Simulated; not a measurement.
# Nb2Re: a trial structure relaxed, part 3 of 3

Where does Nb2Re go from the start given, CaCl2 type (Pnnm, No. 58)?

DFT PBE, scalar-relativistic, plane waves, PAW. Earlier steps stand in the parts before.

## Step 4: Full relaxation

Contents of input.yaml:

```yaml
crystal:
  lattice:
    - [-2.1695327174, 2.2344865905, 3.1054814899]
    - [2.1695327174, -2.2344865905, 3.1054814899]
    - [2.1695327174, 2.2344865905, -3.1054814899]
  atoms:
    - { symbol: Nb, position: [0.2525751929, 0.7525751929, 0.5] }
    - { symbol: Nb, position: [0.7474248071, 0.2474248071, 0.5] }
    - { symbol: Re, position: [0.0, 0.0, 0.0] }
basis:
  ecutwfc: 420
kpoints:
  mp_grid: { grid: [14, 14, 14] }
hamiltonian:
  xc: pbe
scf:
  occupations: { method: gaussian, width: 0.1 }
output:
  forces: true
  stress: true
  eigenvalues: true
relax:
  adjacent_minimum: "off"
  f_tol: 0.01
  max_steps: 80
  cell: { stress_tol: 0.05 }
```

Run with:

```sh
> dft run input.yaml --threads 1 --pin off --max-ram 2560MiB --backend cpu --events-out ev --progress --plain --runs-dir out
```

Output:

```text
Warning: RAYON_NUM_THREADS=1 ignored (pool sized by the plan → 1); use --threads N
Engine: dft, aarch64-unknown-linux-gnu
Pseudopotentials: kind: paw
Pseudopotential: Nb, paw, valence charge 13, recommended cutoff 420 eV (normal), Nb.paw
Pseudopotential: Re, paw, valence charge 15, recommended cutoff 420 eV (normal), Re.paw
Functional definition: PBE
  parameter kappa = 0.804
  parameter beta = 0.06672455060314922
  exchange = pbe_x(kappa = kappa, mu = beta*pi^2/3)
  correlation = pbe_c(beta = beta)
Crystal: 3 atoms, lattice volume = 60.219 Å³
Basis set: ecut = 420 eV, 1203 PW (Γ), exchange–correlation on 60×60×60 points (8 copies of the dense FFT grid, shifted against one another)
Bands: 25, of which v1, the nominal top of the filled ones, is band 21 counted from 1 (20 counted from 0)
Symmetry: 8 space group operations
Space group: Immm (ITA 71), of the structure as read, at distance tolerance 3.9e-5 Å
k-points: 428 of 2744
Non-local potential: Nb, projectors of the file, l = 0: 3, l = 1: 2, l = 2: 2, l = 3: 1
Non-local potential: Re, projectors of the file, l = 0: 3, l = 1: 2, l = 2: 2, l = 3: 1
PAW form: soft (Blöchl's): semilocal exchange-correlation on the pseudo side does not see the compensation charge
PAW one-centre angular grid: Nb, 590 points (default); XC on 64 Gauss nodes
PAW one-centre angular grid: Re, 590 points (default); XC on 64 Gauss nodes
Initial density: superposition of atomic densities (neutral atoms: chi_scale 0, normalization atom), corrected by the library's trained network
Initial wavefunctions: pseudopotential atomic-orbital guess
Functional: x = pbe(κ = 0.804, μ = 0.2195149727645171), c = pbe(β = 0.06672455060314922)
SCF iter   1: F=—  HF=-19971.519162 eV  |F-HF|=—  |Δ(HF+E_count)|=         —  Δρ=4.15e-3  dr2=8.06e-3  ethr=1.77e-3  ⟨swp⟩=4.9  Hψ=40806  notcnv=0
preconditioner: auto → Kerker (q_TF=auto, 2.559 Å⁻¹)  [metal: Δε(μ)=0.005 eV  Ē_g=3.869 eV  σ=0.100 eV  W_gap=0.03  n_scr=14 (ndim 8)  ℏωp=19.7 eV  f_vac=0.003  D(μ)=2.57/eV (n_scr^D=14)]
SCF iter   2: F=—  HF=-19971.519691 eV  |F-HF|=—  |Δ(HF+E_count)|=   5.29e-4  Δρ=2.25e-3  dr2=1.96e-3  ethr=1.97e-5  ⟨swp⟩=1.7  Hψ=15066  notcnv=0
SCF iter   3: F=—  HF=-19971.519948 eV  |F-HF|=—  |Δ(HF+E_count)|=   2.57e-4  Δρ=3.49e-4  dr2=6.67e-5  ethr=4.78e-6  ⟨swp⟩=2.0  Hψ=13958  notcnv=0
SCF iter   4: F=—  HF=-19971.520011 eV  |F-HF|=—  |Δ(HF+E_count)|=   6.25e-5  Δρ=1.00e-4  dr2=9.87e-6  ethr=1.63e-7  ⟨swp⟩=2.0  Hψ=13866  notcnv=0
SCF iter   5: F=—  HF=-19971.520017 eV  |F-HF|=—  |Δ(HF+E_count)|=   6.06e-6  Δρ=2.80e-5  dr2=8.38e-7  ethr=2.41e-8  ⟨swp⟩=2.0  Hψ=14081  notcnv=0
SCF iter   6: F=-19971.520017 eV  HF=-19971.520017 eV  |F-HF|=1.02e-9  |Δ(HF+E_count)|=   9.06e-8  Δρ=7.92e-6  dr2=4.08e-8  ethr=2.44e-10  ⟨swp⟩=5.3  Hψ=37673  notcnv=0
SCF 1 converged in 6 iterations: F = -19971.520017 eV  dr2 = 4.08e-8
relax step   1: F+E_penalty+E_count = -19971.52001667 eV  Δ(F+E_penalty+E_count) = +0.000e0 eV  max|allowed force component| = 8.743e-2 eV/Å  Δτ_max = 0.0000 Å  P = -0.194 GPa  Ω = 60.219 Å³  (6 SCF iters, dr2 threshold 1.00e-7 eV, accepted)
Crystal: 3 atoms, lattice volume = 60.038 Å³
Basis set: ecut = 420 eV, 1219 PW (Γ), exchange–correlation on 60×60×60 points (8 copies of the dense FFT grid, shifted against one another)
Initial density: handed on by an earlier stage of this run
Initial wavefunctions: those handed on with the density
iter 1 solved again at ethr=1.02e-5 eV; its pass at ethr=3.10e-3 eV (dr2=4.18e-3 eV) is discarded
SCF iter   1: F=—  HF=-19971.518124 eV  |F-HF|=—  |Δ(HF+E_count)|=         —  Δρ=4.00e-3  dr2=4.20e-3  ethr=1.02e-5  ⟨swp⟩=1.9  Hψ=62578  notcnv=0
preconditioner: auto → Kerker (q_TF=auto, 2.560 Å⁻¹)  [metal: Δε(μ)=0.002 eV  Ē_g=3.874 eV  σ=0.100 eV  W_gap=0.01  n_scr=14 (ndim 8)  ℏωp=19.8 eV  f_vac=0.000  D(μ)=2.55/eV (n_scr^D=14)]
SCF iter   2: F=—  HF=-19971.518039 eV  |F-HF|=—  |Δ(HF+E_count)|=   8.51e-5  Δρ=2.35e-3  dr2=1.56e-3  ethr=1.02e-5  ⟨swp⟩=1.0  Hψ=10700  notcnv=0
SCF iter   3: F=—  HF=-19971.518072 eV  |F-HF|=—  |Δ(HF+E_count)|=   3.25e-5  Δρ=2.15e-4  dr2=1.74e-5  ethr=3.80e-6  ⟨swp⟩=2.2  Hψ=14677  notcnv=0
SCF iter   4: F=—  HF=-19971.518082 eV  |F-HF|=—  |Δ(HF+E_count)|=   1.03e-5  Δρ=4.48e-5  dr2=8.99e-7  ethr=4.25e-8  ⟨swp⟩=2.6  Hψ=17498  notcnv=0
iter 5 did not close the SCF: its close was put off for the readings that it lacked (scf_convergence_deferred on its scf_iter line)
SCF iter   5: F=-19971.518082 eV  HF=-19971.518082 eV  |F-HF|=1.90e-8  |Δ(HF+E_count)|=   2.81e-7  Δρ=9.33e-6  dr2=4.75e-8  ethr=2.19e-9  ⟨swp⟩=2.0  Hψ=13956  notcnv=0
SCF iter   6: F=-19971.518082 eV  HF=-19971.518082 eV  |F-HF|=5.46e-10  |Δ(HF+E_count)|=   2.35e-8  Δρ=2.30e-6  dr2=4.39e-9  ethr=1.16e-10  ⟨swp⟩=2.1  Hψ=33094  notcnv=0
SCF 2 converged in 6 iterations: F = -19971.518082 eV  dr2 = 4.39e-9
relax step   2: F+E_penalty+E_count = -19971.51808245 eV  Δ(F+E_penalty+E_count) = +1.934e-3 eV  max|allowed force component| = 2.076e-1 eV/Å  Δτ_max = 0.0349 Å  P = +0.446 GPa  Ω = 60.038 Å³  energy of the carried Pulay correction = +6.799e-5 eV  (6 SCF iters, dr2 threshold 3.00e-7 eV, rejected (line search))
Crystal: 3 atoms, lattice volume = 60.163 Å³
Basis set: ecut = 420 eV, 1215 PW (Γ), exchange–correlation on 60×60×60 points (8 copies of the dense FFT grid, shifted against one another)
iter 1 solved again at ethr=4.10e-6 eV; its pass at ethr=3.10e-3 eV (dr2=1.68e-3 eV) is discarded
SCF iter   1: F=—  HF=-19971.522118 eV  |F-HF|=—  |Δ(HF+E_count)|=         —  Δρ=2.43e-3  dr2=1.70e-3  ethr=4.10e-6  ⟨swp⟩=2.0  Hψ=64199  notcnv=0
preconditioner: auto → Kerker (q_TF=auto, 2.559 Å⁻¹)  [metal: Δε(μ)=0.006 eV  Ē_g=3.862 eV  σ=0.100 eV  W_gap=0.03  n_scr=14 (ndim 8)  ℏωp=19.7 eV  f_vac=0.000  D(μ)=2.54/eV (n_scr^D=14)]
SCF iter   2: F=—  HF=-19971.522055 eV  |F-HF|=—  |Δ(HF+E_count)|=   6.36e-5  Δρ=1.43e-3  dr2=6.37e-4  ethr=4.10e-6  ⟨swp⟩=1.0  Hψ=10700  notcnv=0
SCF iter   3: F=—  HF=-19971.522046 eV  |F-HF|=—  |Δ(HF+E_count)|=   8.54e-6  Δρ=1.30e-4  dr2=5.76e-6  ethr=1.55e-6  ⟨swp⟩=2.4  Hψ=15131  notcnv=0
SCF iter   4: F=—  HF=-19971.522055 eV  |F-HF|=—  |Δ(HF+E_count)|=   8.56e-6  Δρ=2.03e-5  dr2=1.71e-7  ethr=1.40e-8  ⟨swp⟩=2.5  Hψ=18322  notcnv=0
SCF iter   5: F=—  HF=-19971.522055 eV  |F-HF|=—  |Δ(HF+E_count)|=   3.20e-7  Δρ=4.86e-6  dr2=1.44e-8  ethr=4.17e-10  ⟨swp⟩=2.0  Hψ=13964  notcnv=0
SCF iter   6: F=—  HF=-19971.522055 eV  |F-HF|=—  |Δ(HF+E_count)|=   6.51e-9  Δρ=1.19e-6  dr2=1.37e-9  ethr=3.52e-11  ⟨swp⟩=2.0  Hψ=13933  notcnv=0
SCF iter   7: F=—  HF=-19971.522055 eV  |F-HF|=—  |Δ(HF+E_count)|=  2.22e-10  Δρ=3.79e-7  dr2=1.58e-10  ethr=3.34e-12  ⟨swp⟩=2.0  Hψ=14063  notcnv=0
SCF iter   8: F=-19971.522055 eV  HF=-19971.522055 eV  |F-HF|=3.64e-12  |Δ(HF+E_count)|=  2.18e-11  Δρ=1.19e-7  dr2=1.33e-11  ethr=1.00e-12  ⟨swp⟩=6.0  Hψ=44621  notcnv=0
SCF 3 converged in 8 iterations: F = -19971.522055 eV  dr2 = 1.33e-11
relax step   3: F+E_penalty+E_count = -19971.52205496 eV  Δ(F+E_penalty+E_count) = -2.038e-3 eV  max|allowed force component| = 2.514e-2 eV/Å  Δτ_max = 0.0136 Å  P = +0.009 GPa  Ω = 60.163 Å³  energy of the carried Pulay correction = +2.094e-5 eV  (8 SCF iters, accepted)
Crystal: 3 atoms, lattice volume = 60.217 Å³
Basis set: ecut = 420 eV, 1223 PW (Γ), exchange–correlation on 60×60×60 points (8 copies of the dense FFT grid, shifted against one another)
iter 1 solved again at ethr=3.24e-6 eV; its pass at ethr=3.10e-3 eV (dr2=1.33e-3 eV) is discarded
SCF iter   1: F=—  HF=-19971.523332 eV  |F-HF|=—  |Δ(HF+E_count)|=         —  Δρ=1.53e-3  dr2=1.28e-3  ethr=3.24e-6  ⟨swp⟩=2.0  Hψ=66439  notcnv=0
preconditioner: auto → Kerker (q_TF=auto, 2.559 Å⁻¹)  [metal: Δε(μ)=0.011 eV  Ē_g=3.859 eV  σ=0.100 eV  W_gap=0.06  n_scr=14 (ndim 8)  ℏωp=19.7 eV  f_vac=0.000  D(μ)=2.51/eV (n_scr^D=14)]
SCF iter   2: F=—  HF=-19971.523161 eV  |F-HF|=—  |Δ(HF+E_count)|=   1.71e-4  Δρ=8.93e-4  dr2=5.01e-4  ethr=3.12e-6  ⟨swp⟩=1.0  Hψ=10705  notcnv=0
SCF iter   3: F=—  HF=-19971.523066 eV  |F-HF|=—  |Δ(HF+E_count)|=   9.50e-5  Δρ=8.51e-5  dr2=2.88e-6  ethr=1.22e-6  ⟨swp⟩=2.0  Hψ=14197  notcnv=0
SCF iter   4: F=—  HF=-19971.523075 eV  |F-HF|=—  |Δ(HF+E_count)|=   8.45e-6  Δρ=2.58e-5  dr2=3.96e-7  ethr=7.03e-9  ⟨swp⟩=2.5  Hψ=15867  notcnv=0
iter 5 did not close the SCF: its close was put off for the readings that it lacked (scf_convergence_deferred on its scf_iter line)
SCF iter   5: F=-19971.523075 eV  HF=-19971.523075 eV  |F-HF|=6.08e-9  |Δ(HF+E_count)|=   1.82e-7  Δρ=4.56e-6  dr2=9.12e-9  ethr=9.66e-10  ⟨swp⟩=2.0  Hψ=14182  notcnv=0
SCF iter   6: F=-19971.523075 eV  HF=-19971.523075 eV  |F-HF|=1.56e-10  |Δ(HF+E_count)|=   7.24e-9  Δρ=8.62e-7  dr2=4.12e-10  ethr=2.23e-11  ⟨swp⟩=1.7  Hψ=29224  notcnv=0
SCF 4 converged in 6 iterations: F = -19971.523075 eV  dr2 = 4.12e-10
relax step   4: F+E_penalty+E_count = -19971.52307469 eV  Δ(F+E_penalty+E_count) = -1.020e-3 eV  max|allowed force component| = 3.753e-3 eV/Å  Δτ_max = 0.0017 Å  P = -0.160 GPa  Ω = 60.217 Å³  energy of the carried Pulay correction = +7.260e-7 eV  (6 SCF iters, dr2 threshold 2.59e-7 eV, accepted)
Crystal: 3 atoms, lattice volume = 60.167 Å³
Basis set: ecut = 420 eV, 1239 PW (Γ), exchange–correlation on 60×60×60 points (8 copies of the dense FFT grid, shifted against one another)
iter 1 solved again at ethr=1.86e-7 eV; its pass at ethr=3.10e-3 eV (dr2=7.64e-5 eV) is discarded
SCF iter   1: F=—  HF=-19971.523198 eV  |F-HF|=—  |Δ(HF+E_count)|=         —  Δρ=3.79e-4  dr2=7.76e-5  ethr=1.86e-7  ⟨swp⟩=3.2  Hψ=62207  notcnv=0
preconditioner: auto → Kerker (q_TF=auto, 2.559 Å⁻¹)  [metal: Δε(μ)=0.019 eV  Ē_g=3.863 eV  σ=0.100 eV  W_gap=0.10  n_scr=14 (ndim 8)  ℏωp=19.7 eV  f_vac=0.000  D(μ)=2.50/eV (n_scr^D=14)]
SCF iter   2: F=—  HF=-19971.523196 eV  |F-HF|=—  |Δ(HF+E_count)|=   2.96e-6  Δρ=2.19e-4  dr2=2.87e-5  ethr=1.86e-7  ⟨swp⟩=1.0  Hψ=10701  notcnv=0
SCF iter   3: F=—  HF=-19971.523190 eV  |F-HF|=—  |Δ(HF+E_count)|=   5.37e-6  Δρ=2.11e-5  dr2=2.93e-7  ethr=6.99e-8  ⟨swp⟩=2.0  Hψ=14119  notcnv=0
iter 4 did not close the SCF: its close was put off for the readings that it lacked (scf_convergence_deferred on its scf_iter line)
SCF iter   4: F=-19971.523190 eV  HF=-19971.523190 eV  |F-HF|=7.31e-9  |Δ(HF+E_count)|=   3.28e-8  Δρ=7.37e-6  dr2=3.03e-8  ethr=7.14e-10  ⟨swp⟩=2.1  Hψ=14970  notcnv=0
iter 5 did not close the SCF: its close was put off for the readings that it lacked (scf_convergence_deferred on its scf_iter line)
SCF iter   5: F=-19971.523190 eV  HF=-19971.523190 eV  |F-HF|=5.06e-10  |Δ(HF+E_count)|=   9.85e-9  Δρ=1.68e-6  dr2=1.86e-9  ethr=7.38e-11  ⟨swp⟩=2.1  Hψ=14688  notcnv=0
SCF iter   6: F=-19971.523190 eV  HF=-19971.523190 eV  |F-HF|=2.55e-11  |Δ(HF+E_count)|=  7.20e-10  Δρ=4.39e-7  dr2=1.62e-10  ethr=4.52e-12  ⟨swp⟩=1.4  Hψ=27534  notcnv=0
the search or the solves at the SCF's close seem to have found levels that the self-consistency loop had missed (the run counts 1). By its estimate they hold under 1e-12 electrons; where the run keeps them, the occupations were computed again with them
SCF 5 converged in 6 iterations: F = -19971.523190 eV  dr2 = 1.62e-10
relax step   5: F+E_penalty+E_count = -19971.52319020 eV  Δ(F+E_penalty+E_count) = -1.155e-4 eV  max|allowed force component| = 3.980e-5 eV/Å  Δτ_max = 0.0005 Å  P = -0.014 GPa  Ω = 60.167 Å³  energy of the carried Pulay correction = +1.957e-5 eV  (6 SCF iters, dr2 threshold 1.80e-7 eV, accepted)
Initial wavefunctions: pseudopotential atomic-orbital guess (no wavefunctions were taken with the density)
iter 1 solved again at ethr=9.40e-8 eV; its pass at ethr=3.10e-3 eV (dr2=3.85e-5 eV) is discarded
SCF iter   1: F=—  HF=-19971.523177 eV  |F-HF|=—  |Δ(HF+E_count)|=         —  Δρ=4.83e-5  dr2=1.43e-7  ethr=9.40e-8  ⟨swp⟩=3.3  Hψ=71656  notcnv=0
preconditioner: auto → Kerker (q_TF=auto, 2.559 Å⁻¹)  [metal: Δε(μ)=0.019 eV  Ē_g=3.862 eV  σ=0.100 eV  W_gap=0.11  n_scr=14 (ndim 8)  ℏωp=19.7 eV  f_vac=0.000  D(μ)=2.50/eV (n_scr^D=14)]
SCF iter   2: F=—  HF=-19971.523186 eV  |F-HF|=—  |Δ(HF+E_count)|=   8.08e-6  Δρ=2.50e-5  dr2=3.68e-8  ethr=3.49e-10  ⟨swp⟩=2.1  Hψ=15962  notcnv=0
SCF iter   3: F=—  HF=-19971.523186 eV  |F-HF|=—  |Δ(HF+E_count)|=   3.81e-7  Δρ=1.29e-6  dr2=3.94e-10  ethr=8.97e-11  ⟨swp⟩=2.1  Hψ=19265  notcnv=0
iter 4 did not close the SCF: its close was put off for the readings that it lacked (scf_convergence_deferred on its scf_iter line)
SCF iter   4: F=-19971.523186 eV  HF=-19971.523186 eV  |F-HF|=0.00e0  |Δ(HF+E_count)|=  2.07e-10  Δρ=2.69e-7  dr2=2.44e-11  ethr=1.00e-12  ⟨swp⟩=2.0  Hψ=13827  notcnv=0
iter 5 did not close the SCF: its close was put off for the readings that it lacked (scf_convergence_deferred on its scf_iter line)
SCF iter   5: F=-19971.523186 eV  HF=-19971.523186 eV  |F-HF|=0.00e0  |Δ(HF+E_count)|=  3.64e-12  Δρ=5.19e-8  dr2=3.14e-12  ethr=1.00e-12  ⟨swp⟩=1.0  Hψ=10700  notcnv=0
iter 6 did not close the SCF: its close was put off for the readings that it lacked (scf_convergence_deferred on its scf_iter line)
SCF iter   6: F=-19971.523186 eV  HF=-19971.523186 eV  |F-HF|=3.64e-12  |Δ(HF+E_count)|=    0.00e0  Δρ=2.05e-8  dr2=5.72e-13  ethr=1.00e-12  ⟨swp⟩=1.0  Hψ=10700  notcnv=0
iter 7 did not close the SCF: its close was put off for the readings that it lacked (scf_convergence_deferred on its scf_iter line)
SCF iter   7: F=-19971.523186 eV  HF=-19971.523186 eV  |F-HF|=0.00e0  |Δ(HF+E_count)|=    0.00e0  Δρ=5.68e-9  dr2=3.78e-14  ethr=1.00e-12  ⟨swp⟩=1.0  Hψ=10700  notcnv=0
SCF iter   8: F=-19971.523186 eV  HF=-19971.523186 eV  |F-HF|=3.64e-12  |Δ(HF+E_count)|=    0.00e0  Δρ=1.11e-9  dr2=1.54e-15  ethr=1.00e-12  ⟨swp⟩=2.9  Hψ=29681  notcnv=0
SCF 6 converged in 8 iterations: F = -19971.523186 eV  dr2 = 1.54e-15
relax step   6: F+E_penalty+E_count = -19971.52318589 eV  Δ(F+E_penalty+E_count) = +4.302e-6 eV  max|allowed force component| = 8.462e-5 eV/Å  Δτ_max = 0.0000 Å  P = -0.014 GPa  Ω = 60.167 Å³  stress off target by 2.50e-2 GPa  SCF on the basis re-selected at this cell (its energy is not comparable with the rows above)  (8 SCF iters)
basis re-selected at this cell: Δ(F+E_penalty+E_count) = +4.302e-6 eV, ΔP = -0.000 GPa vs the last step (what re-selecting the basis moved, of the pressure what is left beyond the Pulay correction that the steps carried, after the strain that the cell walked since its last selection, with what the two solves' SCF thresholds leave and, on support functions, any second-order correction that the steps lacked; it is no measure of the basis error at this ecutwfc). This SCF's stress stands 2.50e-2 GPa from its target on what of the cell is left free (relax.cell.stress_tol is 5.00e-2 GPa) and its largest allowed force component is 8.46e-5 eV/Å (relax.f_tol is 1.00e-2 eV/Å): within both
SCF converged after 8 iterations
Free energy (F): -19971.523186 eV
Harris-Foulkes:  -19971.523186 eV  (|F-HF|=3.64e-12)
Internal energy: -19971.510672 eV  (E = F + TS)
E sigma→0 (E₀):  -19971.516929 eV
Entropy (-TS):   -0.012513 eV (-4.171 meV/atom)
Fermi energy:    16.180215 eV
--- Per-component energies (eV) ---
  E_band       = -374.872107
  E_kinetic    = 1327.272382
  E_local      = -2877.135107  (includes V_loc(G=0)·N_el)
  E_nonlocal   = 289.643720
  E_hartree    = 985.994211
  E_xc         = -752.945981
  E_vxc        = -727.119100  (∫ρ·V_xc dr)
  E_paw        = -14806.190198  (= ΣΔE_a)
  E_vpaw       = -359.522358  (= ΣTr[D̂ρ^β])
  E_aug_tail   = -0.000064  (compensation charges beyond the density's cutoff)
  E_ewald      = -4138.149635
  E_smearing   = -0.012513  (= −TS)
  E_closure    = 0.000000  (closes the sum)
  Σ components = -19971.523186   (vs F -19971.523186, Δ=0.00e0)
--- Forces (eV/Å), atoms counted from 1 ---
  atom   1  Nb     0.00000000     0.00000000    -0.00008462
  atom   2  Nb    -0.00000000     0.00000000     0.00008462
  atom   3  Re     0.00000000     0.00000000    -0.00000000
  max |Σ_I F_I| component: 1.36e-20 eV/Å
--- Stress (GPa, compression-positive) ---
       -0.002075      -0.000000       0.000000
       -0.000000      -0.024959      -0.000000
        0.000000      -0.000000      -0.015237
  P = ⅓ Tr σ = -0.0141 GPa (-0.141 kbar)
--- Band table (eV; the first three rows and the last of 428) ---
  k-point 0: bands = ["-63.1025", "-38.7266", "-38.6092", "-25.0815", "-25.0811", "-25.0807", "-14.9380", "-14.9379", "-14.9379", "-14.5609", "-14.5608", "-14.5605", "9.5498", "12.3309", "12.3310", "14.2804", "14.2830", "14.2859", "14.5183", "14.5203", "14.5222", "18.9288", "18.9289", "19.6588", "19.6630"]
  k-point 1: bands = ["-63.1025", "-38.7249", "-38.6111", "-25.0816", "-25.0815", "-25.0799", "-14.9376", "-14.9376", "-14.9171", "-14.5852", "-14.5600", "-14.5600", "9.6574", "12.3811", "12.3884", "14.1104", "14.1105", "14.1905", "14.4466", "14.7924", "14.7925", "18.8045", "18.9749", "19.3692", "19.4920"]
  k-point 2: bands = ["-63.1025", "-38.7201", "-38.6166", "-25.0829", "-25.0829", "-25.0772", "-14.9366", "-14.9366", "-14.8584", "-14.6534", "-14.5582", "-14.5582", "9.9688", "12.4968", "12.5597", "13.9404", "13.9405", "13.9836", "14.2142", "15.2568", "15.2568", "18.4505", "18.8420", "19.0609", "19.0609"]
  k-point 427: bands = ["-63.1023", "-38.6917", "-38.6486", "-25.0915", "-25.0907", "-25.0610", "-15.0394", "-14.9276", "-14.9272", "-14.5511", "-14.5504", "-14.5046", "11.8047", "12.4310", "13.2127", "13.5237", "13.8182", "13.8213", "14.5493", "15.5049", "16.9257", "16.9266", "18.6548", "18.9109", "18.9248"]
--- Relaxed structure (5 steps of the walk, 4 accepted, 1 SCFs on fresh bases) ---
  F+E_penalty+E_count = -19971.52318589 eV   max|allowed force component| = 8.462e-5 eV/Å   (the final SCF, on the basis selected at the relaxed cell)
  cell:  # Å, volume = 60.1669 Å³
    - [-2.1982265888364374, 2.2001114603175784, 3.110144070247231]
    - [2.1982265888364374, -2.2001114603175784, 3.110144070247231]
    - [2.1982265888364374, 2.2001114603175784, -3.110144070247231]
  atoms:
    - { symbol: Nb, position: [0.2500355360570334, 0.7500355360570333, 0.5] }
    - { symbol: Nb, position: [0.7499644639429669, 0.24996446394296679, 0.5000000000000001] }
    - { symbol: Re, position: [6.264584325636247e-36, 9.013851700927021e-35, 9.64434770590882e-35] }
```

It took 3.9 min on 1 thread of Arm Neoverse V1, shared host; peak memory 0.74 GiB.

The steps of the relaxation:

```
step  energy from step 1 (eV/cell)  largest force component (eV/Å)  pressure (GPa)  volume (Å³)
   1                        0.0000                          0.0874           -0.19        60.22
   2                        0.0019                          0.2076            0.45        60.04
   3                       -0.0020                          0.0251            0.01        60.16
   4                       -0.0031                          0.0038           -0.16        60.22
   5                       -0.0032                          0.0000           -0.01        60.17
   6                       -0.0032                          0.0001           -0.01        60.17
```

Step 1 is the start. Step 6 repeats the geometry before it on a plane-wave basis chosen anew for that cell, so its energy need not be comparable with the rows above. Step 2 was tried and not accepted.

Lengths and angles in the start's conventional setting:

|  | before | after | change |
| --- | --- | --- | --- |
| a (Å) | 4.339 | 4.396 | +1.3 % |
| b (Å) | 4.469 | 4.400 | -1.5 % |
| c (Å) | 6.211 | 6.220 | +0.2 % |
| volume (Å³/atom) | 20.07 | 20.06 | -0.1 % |
| shortest distance (Å) | 2.677 | 2.693 | +0.6 % |
| space group (0.01 Å) | Immm | Fm-3m | changed |

The run keeps the 8 symmetry operations of the start, so it could not have lowered the symmetry.

## Step 5: Results

The summary covers parts 1 to 3. Changes of volume or cell count from the first structure of part 1.

Formation energies count from the elements, computed with the same settings in runs not shown here.

```
                          quantity                                                                      value
               cell (conventional)  a = 6.220 Å, b = 6.220 Å, c = 6.220 Å, α = 90.00°, β = 90.00°, γ = 90.00°
                       space group                                                            Fm-3m (No. 225)
                            volume                                                              20.06 Å³/atom
                   gap on the mesh                                                               none (metal)
formation energy from the elements                                                             +0.376 eV/atom
```

In words: The structure ended in another space group than at the start: Pnnm to Fm-3m. The formation energy of +0.38 eV/atom is positive, so the elements lie lower than this structure; another structure of the compound can lie lower. The runs treat Re without spin-orbit coupling.
